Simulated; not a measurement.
# Zr₂ (singlet): wave-function methods side by side, def2-SVP

One table from this session's results is given with a row withheld; the runs are named, their logs left out.

Computed with an electronic-structure code, Gaussian basis. Level: def2-SVP, core rule «outside noble gas», up to 8 orbitals frozen.

Plan: UHF; CCSD(T) on RHF; CCSD(T) on UHF; CISD; CCSDT(Q) on RHF; CCSDT(Q) on UHF; CASSCF and MRCISD+Q, 8 electrons in 8 orbitals; CASSCF and NEVPT2, 8 electrons in 8 orbitals.

15 further runs of the same task are left out: 4 that didn't finish, 11 set aside as unsound or not needed. Runs told in other sessions of the task aren't counted.

## What is computed

The geometry is a PBE0/def2-TZVP stationary point (not a proven minimum) of the parent state, kept for this charge and spin. No spin-orbit coupling is included. Elements past krypton take def2 core potentials.

2 atoms, charge 0, spin multiplicity 1.

Atoms are counted from 1 here; the program's logs count them from 0.

Bond lengths: Zr1–Zr2 2.228 Å.

Set-up of the first run:

Contents of in.yaml:

```yaml
crystal:
  periodic: [false, false, false]
  atoms:
    - {symbol: Zr, position_ang: [0.000000, 0.000000, 0.000000]}
    - {symbol: Zr, position_ang: [0.000000, 0.000000, 2.228000]}
basis:
  gaussian: {orbitals: def2-SVP}
magnetization: {spin_polarized: true, initial_magnetization: 0}
hamiltonian: {xc: hf}
output: {orbitals: {seedname: orbitals}}
```

Command:

```bash
> dft run in.yaml --threads 1 --pin off --events-out ev --progress --plain --max-ram 2393MiB
```

Among the steps run: UHF; CCSD(T) on RHF; CCSD(T) on UHF; CISD; CCSDT(Q) on RHF; CCSDT(Q) on UHF; CASSCF and MRCISD+Q, 8 electrons in 8 orbitals; CASSCF and NEVPT2, 8 electrons in 8 orbitals.

One table of the session follows, with a row left open; its other results are not shown here.

It belongs to the step «Misses and costs». 

```
           method  from RCCSDT(Q) (meV)
              RHF               +7011.6
             RMP2                -477.7
             UMP2                -488.5
            RCCSD                +824.7
            UCCSD                +777.6
         RCCSD(T)                +144.2
         UCCSD(T)                +144.7
           RCCSDT                +171.7
           UCCSDT                +157.9
        RCCSDT(Q)                     0
        UCCSDT(Q)                     ?
  CASSCF frontier               +3190.7
  NEVPT2 frontier               +1106.7
  MRCISD frontier                +391.1
MRCISD+Q frontier                 +74.7
```

**Question.** Estimate the row for UCCSDT(Q).

The run gave: from RCCSDT(Q) (meV): -23.5. In the column «from RCCSDT(Q) (meV)» it lies between RMP2 (-477.7) and RCCSDT(Q) (0).

Not comparable, so not listed: CISD (they don't share determinant, frozen orbitals or solution with the rows shown, or repeat one).

Caveats from the session: The determinant of CCSD(T) (⟨S²⟩ 1.06) is far from a pure spin state, so its energy mixes those of several spin states; high orders of coupled cluster remove much of that, low ones don't. The determinant of CCSDT(Q) (⟨S²⟩ 1.06) is far from a pure spin state, so its energy mixes those of several spin states; high orders of coupled cluster remove much of that, low ones don't. Left out of the table: UHF (another determinant or state than the rows shown). The program flags RCCSD(T), UCCSD(T), UCCSDT(Q) as in doubt, so read those rows with care; the flags are large difference, large orbital response, other amplitudes. Warnings: restricted reference is unstable; spin contamination; coupled cluster took another determinant than the lowest; large T1 diagnostic. Restricted and unrestricted rows rest on different reference determinants; a gap between their highest levels can come from leftover correlation error, from unlike frozen cores or from another state. Warnings in the runs' records: large orbital response.

Timing: 8 timed runs behind this (inputs of 2 atoms) took 4.5 s to 4.3 min of wall time each (median 26 s), on one thread of Intel Xeon Platinum 8259CL. Among them: CCSD(T)/def2-SVP (2 runs), 14 s to 2.3 min each; CCSDT(Q)/def2-SVP (2 runs), 31 s to 4.3 min each. The times give a sense of scale, and aren't a controlled comparison. The hosts were shared, so the times are rough. The program was a development build.
